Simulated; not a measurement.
# SrSi: from a guess to a relaxed structure

Where does this trial cell of SrSi go when cell and atoms are let free?

Computed with an electronic-structure code (DFT PBE, scalar-relativistic, plane waves, PAW, unless a step's input says otherwise).

### Step 1. Starting point

It takes space group P6/mmm (No. 191, hexagonal). The conventional cell has a = 3.936 Å, b = 3.936 Å, c = 4.415 Å, α = 90.00°, β = 90.00°, γ = 120.00°. Sr (site symmetry 6/mmm) has 2 Si at 2.21 Å as nearest neighbours. Around Si (site symmetry 6/mmm) lie 2 Sr at 2.21 Å.

As a file:

```
Sr Si
1.0
     3.93622    0.00000    0.00000
    -1.96811    3.40886    0.00000
     0.00000    0.00000    4.41501
Sr Si
1 1
Direct
  0.00000 0.00000 0.50000
  0.00000 0.00000 0.00000
```

A structure generator made this guess: random cell by space group and Wyckoff sites (P6/mmm, No. 191). Lengths come from tabulated atomic sizes and are only a guess.

### Step 2. Probe: one point on a coarse mesh

input.yaml

```yaml
crystal:
  lattice:
    - [3.93621517, 0.0, 0.0]
    - [-1.96810759, 3.40886234, 0.0]
    - [0.0, 0.0, 4.41500669]
  atoms:
    - { symbol: Sr, position: [0.0, 0.0, 0.5] }
    - { symbol: Si, position: [0.0, 0.0, 0.0] }
basis:
  ecutwfc: 420
kpoints:
  mp_grid: { grid: [6, 6, 4] }
hamiltonian:
  xc: pbe
scf:
  occupations: { method: gaussian, width: 0.1 }
  lower_state_search: "off"
output:
  forces: true
  stress: true
  eigenvalues: true
```

On the command line:

```bash
$ dft run input.yaml --threads 1 --pin off --max-ram 2048MiB --backend cpu --events-out ev --progress --plain --runs-dir out
```

Standard output (excerpt; [...] marks lines left out):

```text
[...]
SCF converged after 7 iterations
Free energy (F): -4174.050629 eV
[...]
E sigma→0 (E₀):  -4174.047993 eV
Entropy (-TS):   -0.005272 eV (-2.636 meV/atom)
Fermi energy:    6.682743 eV
[...]
--- Forces (eV/Å), atoms counted from 1 ---
  atom   1  Sr     0.00000000    -0.00000000     0.00000000
  atom   2  Si     0.00000000     0.00000000     0.00000000
[...]
--- Stress (GPa, compression-positive) ---
        0.733693       0.000000       0.000000
        0.000000       0.733693       0.000000
        0.000000       0.000000      71.473877
  P = ⅓ Tr σ = 24.3138 GPa (243.138 kbar)
--- Band table (eV; the first three rows and the last of 21) ---
  k-point 0: bands = ["-29.0568", "-12.1942", "-10.8650", "-10.8650", "-1.3756", "5.3738", "9.0437", "9.0437", "9.5363", "9.5363", "9.6961"]
[...]
```

Wall time 1.1 s (1 thread of Arm Neoverse V2, shared host); peak memory 0.28 GiB.

The probe gives pressure 24.3 GPa, largest force 0.00 eV/Å, gap on this mesh none (metal). A guess like this is first relaxed loosely on the coarse mesh.

### Step 3. Rough relaxation on the coarse mesh

input.yaml: that of step 2 with these lines changed.

```diff
@@ -21 +21,6 @@
   eigenvalues: true
+relax:
+  adjacent_minimum: "off"
+  f_tol: 0.04
+  max_steps: 70
+  cell: { stress_tol: 0.4 }
```

On the command line:

```bash
$ dft run input.yaml --threads 1 --pin off --max-ram 2048MiB --backend cpu --events-out ev --progress --plain --runs-dir out
```

Standard output:

```text
Warning: RAYON_NUM_THREADS=1 ignored (pool sized by the plan → 1); use --threads N
Engine: dft, aarch64-unknown-linux-gnu
Pseudopotentials: kind: paw
Pseudopotential: Sr, paw, valence charge 10, recommended cutoff 420 eV (normal), Sr.paw
Pseudopotential: Si, paw, valence charge 4, recommended cutoff 420 eV (normal), Si.paw
Functional definition: PBE
  parameter kappa = 0.804
  parameter beta = 0.06672455060314922
  exchange = pbe_x(kappa = kappa, mu = beta*pi^2/3)
  correlation = pbe_c(beta = beta)
Crystal: 2 atoms, lattice volume = 59.241 Å³
Basis set: ecut = 420 eV, 1167 PW (Γ), exchange–correlation on 54×54×60 points (8 copies of the dense FFT grid, shifted against one another)
Bands: 11, of which v1, the nominal top of the filled ones, is band 7 counted from 1 (6 counted from 0)
Symmetry: 24 space group operations
Space group: P6/mmm (ITA 191), of the structure as read, at distance tolerance 3.9e-5 Å
k-points: 21 of 144
Non-local potential: Sr, projectors of the file, l = 0: 3, l = 1: 2, l = 2: 2
Non-local potential: Si, projectors of the file, l = 0: 2, l = 1: 2, l = 2: 2
PAW form: soft (Blöchl's): semilocal exchange-correlation on the pseudo side does not see the compensation charge
PAW one-centre angular grid: Sr, 110 points (default); XC on 64 Gauss nodes
PAW one-centre angular grid: Si, 110 points (default); XC on 64 Gauss nodes
Initial density: superposition of atomic densities (neutral atoms: chi_scale 0, normalization atom), corrected by the library's trained network
Initial wavefunctions: pseudopotential atomic-orbital guess
Functional: x = pbe(κ = 0.804, μ = 0.2195149727645171), c = pbe(β = 0.06672455060314922)
SCF iter   1: F=—  HF=-4174.091033 eV  |F-HF|=—  |Δ(HF+E_count)|=         —  Δρ=1.48e-2  dr2=1.30e-1  ethr=1.77e-3  ⟨swp⟩=7.4  Hψ=2001  notcnv=0
preconditioner: auto → none  [metal: Δε(μ)=0.066 eV  Ē_g=5.066 eV  σ=0.100 eV  W_gap=0.35  n_scr=8 (ndim 8)  ℏωp=11.8 eV  f_vac=0.000  D(μ)=1.20/eV (n_scr^D=8)  sad-step TF]
SCF iter   2: F=—  HF=-4174.064821 eV  |F-HF|=—  |Δ(HF+E_count)|=   2.62e-2  Δρ=8.59e-3  dr2=4.48e-2  ethr=9.28e-4  ⟨swp⟩=1.4  Hψ=415  notcnv=0
SCF iter   3: F=—  HF=-4174.051616 eV  |F-HF|=—  |Δ(HF+E_count)|=   1.32e-2  Δρ=1.49e-3  dr2=3.43e-3  ethr=3.20e-4  ⟨swp⟩=2.0  Hψ=346  notcnv=0
SCF iter   4: F=—  HF=-4174.050615 eV  |F-HF|=—  |Δ(HF+E_count)|=   1.00e-3  Δρ=4.99e-4  dr2=1.21e-4  ethr=2.45e-5  ⟨swp⟩=2.0  Hψ=308  notcnv=0
SCF iter   5: F=—  HF=-4174.050619 eV  |F-HF|=—  |Δ(HF+E_count)|=   3.71e-6  Δρ=1.46e-4  dr2=2.00e-5  ethr=8.61e-7  ⟨swp⟩=2.0  Hψ=359  notcnv=0
SCF iter   6: F=—  HF=-4174.050630 eV  |F-HF|=—  |Δ(HF+E_count)|=   1.08e-5  Δρ=5.25e-5  dr2=1.74e-6  ethr=1.43e-7  ⟨swp⟩=2.8  Hψ=367  notcnv=0  defer=1
SCF iter   7: F=-4174.050629 eV  HF=-4174.050629 eV  |F-HF|=3.10e-9  |Δ(HF+E_count)|=   6.69e-7  Δρ=5.75e-6  dr2=1.54e-8  ethr=7.14e-10  ⟨swp⟩=6.0  Hψ=1490  notcnv=0
SCF 1 converged in 7 iterations: F = -4174.050629 eV  dr2 = 1.54e-8
relax step   1: F+E_penalty+E_count = -4174.05062903 eV  Δ(F+E_penalty+E_count) = +0.000e0 eV  max|allowed force component| = 1.493e-33 eV/Å  Δτ_max = 0.0000 Å  P = +24.314 GPa  Ω = 59.241 Å³  (7 SCF iters, dr2 threshold 1.00e-7 eV, accepted)
Crystal: 2 atoms, lattice volume = 62.219 Å³
Basis set: ecut = 420 eV, 1191 PW (Γ), exchange–correlation on 54×54×60 points (8 copies of the dense FFT grid, shifted against one another)
Initial density: handed on by an earlier stage of this run
Initial wavefunctions: those handed on with the density
iter 1 solved again at ethr=1.50e-3 eV; its pass at ethr=3.10e-3 eV (dr2=2.09e-1 eV) is discarded
SCF iter   1: F=—  HF=-4175.210484 eV  |F-HF|=—  |Δ(HF+E_count)|=         —  Δρ=1.09e-2  dr2=2.12e-1  ethr=1.50e-3  ⟨swp⟩=1.0  Hψ=1976  notcnv=0
preconditioner: auto → none  [metal: Δε(μ)=0.054 eV  Ē_g=4.944 eV  σ=0.100 eV  W_gap=0.29  n_scr=8 (ndim 8)  ℏωp=11.5 eV  f_vac=0.000  D(μ)=2.31/eV (n_scr^D=20)]
SCF iter   2: F=—  HF=-4175.174232 eV  |F-HF|=—  |Δ(HF+E_count)|=   3.63e-2  Δρ=4.72e-3  dr2=4.98e-2  ethr=1.50e-3  ⟨swp⟩=2.8  Hψ=422  notcnv=0
SCF iter   3: F=—  HF=-4175.160640 eV  |F-HF|=—  |Δ(HF+E_count)|=   1.36e-2  Δρ=1.51e-3  dr2=9.63e-4  ethr=3.55e-4  ⟨swp⟩=1.9  Hψ=395  notcnv=0  defer=1
SCF iter   4: F=—  HF=-4175.160484 eV  |F-HF|=—  |Δ(HF+E_count)|=   1.56e-4  Δρ=4.63e-4  dr2=1.18e-4  ethr=6.88e-6  ⟨swp⟩=2.2  Hψ=323  notcnv=0  defer=1
SCF iter   5: F=—  HF=-4175.160529 eV  |F-HF|=—  |Δ(HF+E_count)|=   4.46e-5  Δρ=4.82e-5  dr2=1.80e-6  ethr=8.45e-7  ⟨swp⟩=2.3  Hψ=309  notcnv=0  defer=1
SCF iter   6: F=-4175.160529 eV  HF=-4175.160529 eV  |F-HF|=2.83e-8  |Δ(HF+E_count)|=   2.82e-8  Δρ=1.08e-5  dr2=7.85e-8  ethr=1.43e-9  ⟨swp⟩=8.8  Hψ=1402  notcnv=0
SCF 2 converged in 6 iterations: F = -4175.160529 eV  dr2 = 7.85e-8
relax step   2: F+E_penalty+E_count = -4175.16052871 eV  Δ(F+E_penalty+E_count) = -1.110e0 eV  max|allowed force component| = 1.027e-32 eV/Å  Δτ_max = 0.0000 Å  P = +17.705 GPa  Ω = 62.219 Å³  energy of the carried Pulay correction = -2.436e-4 eV  (6 SCF iters, dr2 threshold 2.00e-7 eV, accepted)
Crystal: 2 atoms, lattice volume = 64.753 Å³
Basis set: ecut = 420 eV, 1265 PW (Γ), exchange–correlation on 54×54×60 points (8 copies of the dense FFT grid, shifted against one another)
iter 1 solved again at ethr=6.92e-4 eV; its pass at ethr=3.10e-3 eV (dr2=9.69e-2 eV) is discarded
SCF iter   1: F=—  HF=-4176.083060 eV  |F-HF|=—  |Δ(HF+E_count)|=         —  Δρ=7.29e-3  dr2=9.86e-2  ethr=6.92e-4  ⟨swp⟩=1.0  Hψ=1981  notcnv=0
preconditioner: auto → none  [metal: Δε(μ)=0.102 eV  Ē_g=4.921 eV  σ=0.100 eV  W_gap=0.47  n_scr=8 (ndim 8)  ℏωp=11.3 eV  f_vac=0.000  D(μ)=0.88/eV (n_scr^D=2)]
SCF iter   2: F=—  HF=-4176.067122 eV  |F-HF|=—  |Δ(HF+E_count)|=   1.59e-2  Δρ=3.17e-3  dr2=2.27e-2  ethr=6.92e-4  ⟨swp⟩=2.6  Hψ=405  notcnv=0
SCF iter   3: F=—  HF=-4176.060748 eV  |F-HF|=—  |Δ(HF+E_count)|=   6.37e-3  Δρ=1.27e-3  dr2=5.75e-4  ethr=1.62e-4  ⟨swp⟩=1.9  Hψ=323  notcnv=0
SCF iter   4: F=—  HF=-4176.060754 eV  |F-HF|=—  |Δ(HF+E_count)|=   6.08e-6  Δρ=2.46e-4  dr2=6.89e-5  ethr=4.11e-6  ⟨swp⟩=2.1  Hψ=307  notcnv=0
SCF iter   5: F=—  HF=-4176.060763 eV  |F-HF|=—  |Δ(HF+E_count)|=   8.90e-6  Δρ=2.50e-5  dr2=4.49e-7  ethr=4.92e-7  ⟨swp⟩=2.1  Hψ=282  notcnv=0
SCF iter   6: F=-4176.060763 eV  HF=-4176.060763 eV  |F-HF|=2.03e-8  |Δ(HF+E_count)|=   1.85e-7  Δρ=6.76e-6  dr2=3.68e-8  ethr=1.43e-9  ⟨swp⟩=7.7  Hψ=1373  notcnv=0
SCF 3 converged in 6 iterations: F = -4176.060763 eV  dr2 = 3.68e-8
relax step   3: F+E_penalty+E_count = -4176.06076339 eV  Δ(F+E_penalty+E_count) = -9.002e-1 eV  max|allowed force component| = 8.217e-33 eV/Å  Δτ_max = 0.0000 Å  P = +13.476 GPa  Ω = 64.753 Å³  energy of the carried Pulay correction = -4.568e-4 eV  (6 SCF iters, dr2 threshold 2.00e-7 eV, accepted)
[... from here on, the SCF cycles and remarks between the steps are left out ...]
relax step   4: F+E_penalty+E_count = -4176.80919706 eV  Δ(F+E_penalty+E_count) = -7.484e-1 eV  max|allowed force component| = 2.865e-30 eV/Å  Δτ_max = 0.0000 Å  P = +11.025 GPa  Ω = 63.795 Å³  energy of the carried Pulay correction = -4.833e-4 eV  (6 SCF iters, dr2 threshold 2.00e-7 eV, accepted)
relax step   5: F+E_penalty+E_count = -4177.32216828 eV  Δ(F+E_penalty+E_count) = -5.130e-1 eV  max|allowed force component| = 2.465e-32 eV/Å  Δτ_max = 0.0000 Å  P = +8.292 GPa  Ω = 65.993 Å³  energy of the carried Pulay correction = -6.796e-4 eV  (6 SCF iters, dr2 threshold 2.00e-7 eV, accepted)
relax step   6: F+E_penalty+E_count = -4177.69522490 eV  Δ(F+E_penalty+E_count) = -3.731e-1 eV  max|allowed force component| = 3.220e-30 eV/Å  Δτ_max = 0.0000 Å  P = +5.297 GPa  Ω = 68.931 Å³  energy of the carried Pulay correction = -9.116e-4 eV  (6 SCF iters, dr2 threshold 2.00e-7 eV, accepted)
relax step   7: F+E_penalty+E_count = -4177.94470952 eV  Δ(F+E_penalty+E_count) = -2.495e-1 eV  max|allowed force component| = 1.643e-32 eV/Å  Δτ_max = 0.0000 Å  P = +2.874 GPa  Ω = 71.150 Å³  energy of the carried Pulay correction = -1.104e-3 eV  (7 SCF iters, dr2 threshold 2.00e-7 eV, accepted)
relax step   8: F+E_penalty+E_count = -4178.07710935 eV  Δ(F+E_penalty+E_count) = -1.324e-1 eV  max|allowed force component| = 8.217e-33 eV/Å  Δτ_max = 0.0000 Å  P = +0.969 GPa  Ω = 71.702 Å³  energy of the carried Pulay correction = -1.214e-3 eV  (7 SCF iters, dr2 threshold 2.00e-7 eV, accepted)
relax step   9: F+E_penalty+E_count = -4178.10493357 eV  Δ(F+E_penalty+E_count) = -2.782e-2 eV  max|allowed force component| = 1.233e-32 eV/Å  Δτ_max = 0.0000 Å  P = +0.317 GPa  Ω = 70.828 Å³  energy of the carried Pulay correction = -1.219e-3 eV  (8 SCF iters, dr2 threshold 2.00e-7 eV, accepted)
relax step  10: F+E_penalty+E_count = -4178.10651002 eV  Δ(F+E_penalty+E_count) = -1.576e-3 eV  max|allowed force component| = 1.643e-32 eV/Å  Δτ_max = 0.0000 Å  P = +0.035 GPa  Ω = 71.065 Å³  energy of the carried Pulay correction = -1.248e-3 eV  (5 SCF iters, dr2 threshold 2.00e-7 eV, accepted)
relax step  11: F+E_penalty+E_count = -4178.13488966 eV  Δ(F+E_penalty+E_count) = -2.838e-2 eV  max|allowed force component| = 4.109e-33 eV/Å  Δτ_max = 0.0000 Å  P = +0.376 GPa  Ω = 71.065 Å³  stress off target by 9.23e-1 GPa  SCF on the basis re-selected at this cell (its energy is not comparable with the rows above)  (6 SCF iters)
relax step  12: F+E_penalty+E_count = -4178.13651661 eV  Δ(F+E_penalty+E_count) = -1.627e-3 eV  max|allowed force component| = 6.009e-32 eV/Å  Δτ_max = 0.0000 Å  P = +0.026 GPa  Ω = 71.950 Å³  energy of the carried Pulay correction = -3.502e-5 eV  (4 SCF iters, dr2 threshold 2.00e-7 eV, accepted)
iter 1 solved again at ethr=5.98e-7 eV; its pass at ethr=3.10e-3 eV (dr2=8.37e-5 eV) is discarded
SCF iter   1: F=—  HF=-4178.136560 eV  |F-HF|=—  |Δ(HF+E_count)|=         —  Δρ=1.27e-5  dr2=1.60e-7  ethr=5.98e-7  ⟨swp⟩=3.2  Hψ=2726  notcnv=0
eigensolver tolerance schedule: the retry pair's looser diagonalisation over-reported the residual by 521.67 of it (diagonalisation noise at 0.11 of the residual, at the tolerance the schedule requests for it); recorded, not acted on — ethr = c·dr2/N_el stays at c = 1.0e-1
preconditioner: auto → Kerker (q_TF=auto, 2.077 Å⁻¹)  [metal: Δε(μ)=0.067 eV  Ē_g=4.726 eV  σ=0.100 eV  W_gap=0.35  n_scr=10 (ndim 8)  ℏωp=10.7 eV  f_vac=0.000  D(μ)=1.56/eV (n_scr^D=8)]
SCF iter   2: F=—  HF=-4178.136549 eV  |F-HF|=—  |Δ(HF+E_count)|=   1.11e-5  Δρ=7.45e-6  dr2=4.74e-8  ethr=1.14e-9  ⟨swp⟩=3.0  Hψ=409  notcnv=0
SCF iter   3: F=—  HF=-4178.136549 eV  |F-HF|=—  |Δ(HF+E_count)|=   2.69e-8  Δρ=1.26e-6  dr2=1.74e-9  ethr=3.39e-10  ⟨swp⟩=2.0  Hψ=294  notcnv=0
SCF iter   4: F=-4178.136549 eV  HF=-4178.136549 eV  |F-HF|=4.91e-11  |Δ(HF+E_count)|=  9.36e-10  Δρ=4.01e-7  dr2=1.86e-10  ethr=9.14e-12  ⟨swp⟩=6.4  Hψ=1087  notcnv=0
SCF 13 converged in 4 iterations: F = -4178.136549 eV  dr2 = 1.86e-10
relax step  13: F+E_penalty+E_count = -4178.13654916 eV  Δ(F+E_penalty+E_count) = -3.255e-5 eV  max|allowed force component| = 3.723e-32 eV/Å  Δτ_max = 0.0000 Å  P = +0.026 GPa  Ω = 71.950 Å³  stress off target by 8.80e-2 GPa  SCF on the basis re-selected at this cell (its energy is not comparable with the rows above)  (4 SCF iters)
basis re-selected at this cell: Δ(F+E_penalty+E_count) = -3.255e-5 eV, ΔP = +0.000 GPa vs the last step (what re-selecting the basis moved, of the pressure what is left beyond the Pulay correction that the steps carried, after the strain that the cell walked since its last selection, with what the two solves' SCF thresholds leave and, on support functions, any second-order correction that the steps lacked; it is no measure of the basis error at this ecutwfc). This SCF's stress stands 8.80e-2 GPa from its target on what of the cell is left free (relax.cell.stress_tol is 4.00e-1 GPa) and its largest allowed force component is 3.72e-32 eV/Å (relax.f_tol is 4.00e-2 eV/Å): within both
SCF converged after 4 iterations
Free energy (F): -4178.136549 eV
Harris-Foulkes:  -4178.136549 eV  (|F-HF|=4.91e-11)
Internal energy: -4178.128743 eV  (E = F + TS)
E sigma→0 (E₀):  -4178.132646 eV
Entropy (-TS):   -0.007806 eV (-3.903 meV/atom)
Fermi energy:    5.273949 eV
--- Per-component energies (eV) ---
  E_band       = -124.077331
  E_kinetic    = 278.885007
  E_local      = -819.643424  (includes V_loc(G=0)·N_el)
  E_nonlocal   = 228.906875
  E_hartree    = 217.026383
  E_xc         = -225.164035
  E_vxc        = -204.199704  (∫ρ·V_xc dr)
  E_paw        = -3206.438365  (= ΣΔE_a)
  E_vpaw       = -42.079005  (= ΣTr[D̂ρ^β])
  E_aug_tail   = 0.000007  (compensation charges beyond the density's cutoff)
  E_ewald      = -651.701191
  E_smearing   = -0.007806  (= −TS)
  E_closure    = -0.000000  (closes the sum)
  Σ components = -4178.136549   (vs F -4178.136549, Δ=0.00e0)
--- Forces (eV/Å), atoms counted from 1 ---
  atom   1  Sr    -0.00000000     0.00000000     0.00000000
  atom   2  Si    -0.00000000    -0.00000000     0.00000000
  max |Σ_I F_I| component: 7.34e-32 eV/Å
--- Stress (GPa, compression-positive) ---
       -0.004286       0.000000      -0.000000
        0.000000      -0.004286       0.000000
       -0.000000       0.000000       0.087989
  P = ⅓ Tr σ = 0.0265 GPa (0.265 kbar)
--- Band table (eV; the first three rows and the last of 21) ---
  k-point 0: bands = ["-30.7128", "-12.6488", "-12.5238", "-12.5238", "-2.6518", "3.3750", "3.8611", "8.3019", "8.3019", "8.7758", "8.7758"]
  k-point 1: bands = ["-30.7128", "-12.6545", "-12.5238", "-12.5238", "-2.4988", "2.4509", "4.4439", "8.3147", "8.3147", "8.5374", "8.5374"]
  k-point 2: bands = ["-30.7128", "-12.6602", "-12.5237", "-12.5237", "-2.3250", "1.8765", "4.6763", "8.3278", "8.3278", "8.3635", "8.3635"]
  k-point 20: bands = ["-30.6364", "-12.9705", "-12.9705", "-12.5381", "-0.2306", "3.9213", "3.9213", "4.6193", "6.4584", "6.4584", "8.9197"]
--- Relaxed structure (11 steps of the walk, 11 accepted, 2 SCFs on fresh bases) ---
  F+E_penalty+E_count = -4178.13654916 eV   max|allowed force component| = 3.723e-32 eV/Å   (the final SCF, on the basis selected at the relaxed cell)
  cell:  # Å, volume = 71.9496 Å³
    - [3.6732514494372666, 2.6938982909067864e-9, 0.0]
    - [-1.8366257270516178, 3.181129068353734, 0.0]
    - [0.0, 0.0, 6.157390663940664]
  atoms:
    - { symbol: Sr, position: [-1.707076099391057e-38, 2.2069427004223973e-37, 0.49999999999999994] }
    - { symbol: Si, position: [1.707076099391057e-38, -2.2069427004223973e-37, 0.0] }
```

Run time: 14 s. Hardware: 1 thread of Arm Neoverse V2, shared host; peak memory 0.3 GiB.

Relaxation path:

```
step  energy from step 1 (eV/cell)  largest force component (eV/Å)  pressure (GPa)  volume (Å³)
   1                        0.0000                          0.0000           24.31        59.24
   2                       -1.1099                          0.0000           17.70        62.22
   3                       -2.0101                          0.0000           13.48        64.75
   4                       -2.7586                          0.0000           11.02        63.80
   5                       -3.2715                          0.0000            8.29        65.99
   6                       -3.6446                          0.0000            5.30        68.93
   7                       -3.8941                          0.0000            2.87        71.15
   8                       -4.0265                          0.0000            0.97        71.70
   9                       -4.0543                          0.0000            0.32        70.83
  10                       -4.0559                          0.0000            0.03        71.07
  11                       -4.0843                          0.0000            0.38        71.07
  12                       -4.0859                          0.0000            0.03        71.95
  13                       -4.0859                          0.0000            0.03        71.95
```

Step 1 is the start. Steps 11, 13 each repeat the geometry before them on a plane-wave basis chosen anew, so the energy can jump there without any move.

|  | before | after | change |
| --- | --- | --- | --- |
| a (Å) | 3.936 | 3.673 | -6.7 % |
| b (Å) | 3.936 | 3.673 | -6.7 % |
| c (Å) | 4.415 | 6.157 | +39.5 % |
| volume (Å³/atom) | 29.62 | 35.97 | +21.5 % |
| shortest distance (Å) | 2.208 | 3.079 | +39.5 % |
| space group (0.01 Å) | P6/mmm | P6/mmm | same |

The run keeps the 24 symmetry operations of the start, so it could not have lowered the symmetry.

### Step 4. Final relaxation

The end of the coarse run is made exact in the group found at a tolerance of 0.06 Å and reduced to its primitive cell.

input.yaml

```yaml
crystal:
  lattice:
    - [3.6732514494, 0.0, 0.0]
    - [-1.8366257247, 3.1811290697, 0.0]
    - [0.0, 0.0, 6.1573906639]
  atoms:
    - { symbol: Sr, position: [0.0, 0.0, 0.5] }
    - { symbol: Si, position: [0.0, 0.0, 0.0] }
basis:
  ecutwfc: 420
kpoints:
  mp_grid: { grid: [18, 18, 10] }
hamiltonian:
  xc: pbe
scf:
  occupations: { method: gaussian, width: 0.1 }
output:
  forces: true
  stress: true
  eigenvalues: true
relax:
  adjacent_minimum: "off"
  f_tol: 0.01
  max_steps: 80
  cell: { stress_tol: 0.05 }
```

On the command line:

```bash
$ dft run input.yaml --threads 1 --pin off --max-ram 2048MiB --backend cpu --events-out ev --progress --plain --runs-dir out
```

Standard output (excerpt; [...] marks lines left out):

```text
Warning: RAYON_NUM_THREADS=1 ignored (pool sized by the plan → 1); use --threads N
[...]
[... 4 set-up lines as earlier in the session ...]
[...]
Crystal: 2 atoms, lattice volume = 71.950 Å³
Basis set: ecut = 420 eV, 1377 PW (Γ), exchange–correlation on 50×50×90 points (8 copies of the dense FFT grid, shifted against one another)
Bands: 11, of which v1, the nominal top of the filled ones, is band 7 counted from 1 (6 counted from 0)
[... 1 set-up line as earlier in the session ...]
Space group: P6/mmm (ITA 191), of the structure as read, at distance tolerance 4.2e-5 Å
k-points: 222 of 3240
[...]
SCF iter   1: F=—  HF=-4178.150952 eV  |F-HF|=—  |Δ(HF+E_count)|=         —  Δρ=4.56e-3  dr2=1.03e-1  ethr=1.77e-3  ⟨swp⟩=9.7  Hψ=21312  notcnv=0
[...]
  atom   2  Si     0.00000000    -0.00000000     0.00000000
[...]
--- Stress (GPa, compression-positive) ---
       -0.001767      -0.000000       0.000000
        0.000000      -0.001767      -0.000000
        0.000000      -0.000000      -0.026861
  P = ⅓ Tr σ = -0.0101 GPa (-0.101 kbar)
--- Band table (eV; the first three rows and the last of 222) ---
  k-point 0: bands = ["-30.7219", "-12.6535", "-12.5364", "-12.5364", "-2.5875", "3.3945", "3.9319", "8.2945", "8.2945", "8.8552", "8.8552"]
[...]
--- Relaxed structure (2 steps of the walk, 2 accepted, 1 SCFs on fresh bases) ---
  F+E_penalty+E_count = -4178.13814975 eV   max|allowed force component| = 1.335e-32 eV/Å   (the final SCF, on the basis selected at the relaxed cell)
  cell:  # Å, volume = 71.5379 Å³
    - [3.673092889982459, 0.0, 0.0]
    - [-1.8365464449912294, 3.1809917531848093, -3.3437873826943886e-19]
    - [0.0, -6.472231953264615e-19, 6.122678443901372]
  atoms:
    - { symbol: Sr, position: [-6.018531076210112e-36, -1.2037062152420224e-35, 0.5] }
    - { symbol: Si, position: [1.43393063866163e-49, 2.86786127732326e-49, 2.0590230357872116e-84] }
```

It took 33 s on 1 thread of Arm Neoverse V2, shared host; peak memory 0.46 GiB.

The steps of the relaxation:

| step | energy from step 1 (eV/cell) | largest force component (eV/Å) | pressure (GPa) | volume (Å³) |
| --- | --- | --- | --- | --- |
| 1 | 0.0000 | 0.0000 | -0.22 | 71.95 |
| 2 | -0.0009 | 0.0000 | -0.01 | 71.54 |
| 3 | -0.0009 | 0.0000 | -0.01 | 71.54 |

Step 1 is the start. Step 3 repeats the geometry before it on a plane-wave basis chosen anew for that cell, so its energy need not be comparable with the rows above.

|  | before | after | change |
| --- | --- | --- | --- |
| a (Å) | 3.673 | 3.673 | 0.0 % |
| b (Å) | 3.673 | 3.673 | 0.0 % |
| c (Å) | 6.157 | 6.123 | -0.6 % |
| volume (Å³/atom) | 35.97 | 35.77 | -0.6 % |
| shortest distance (Å) | 3.079 | 3.061 | -0.6 % |
| space group (0.01 Å) | P6/mmm | P6/mmm | same |

Forces and stress were held to the start's 24 operations: a distortion of lower symmetry was not tested.

(Part 1 of 2 ends here.)
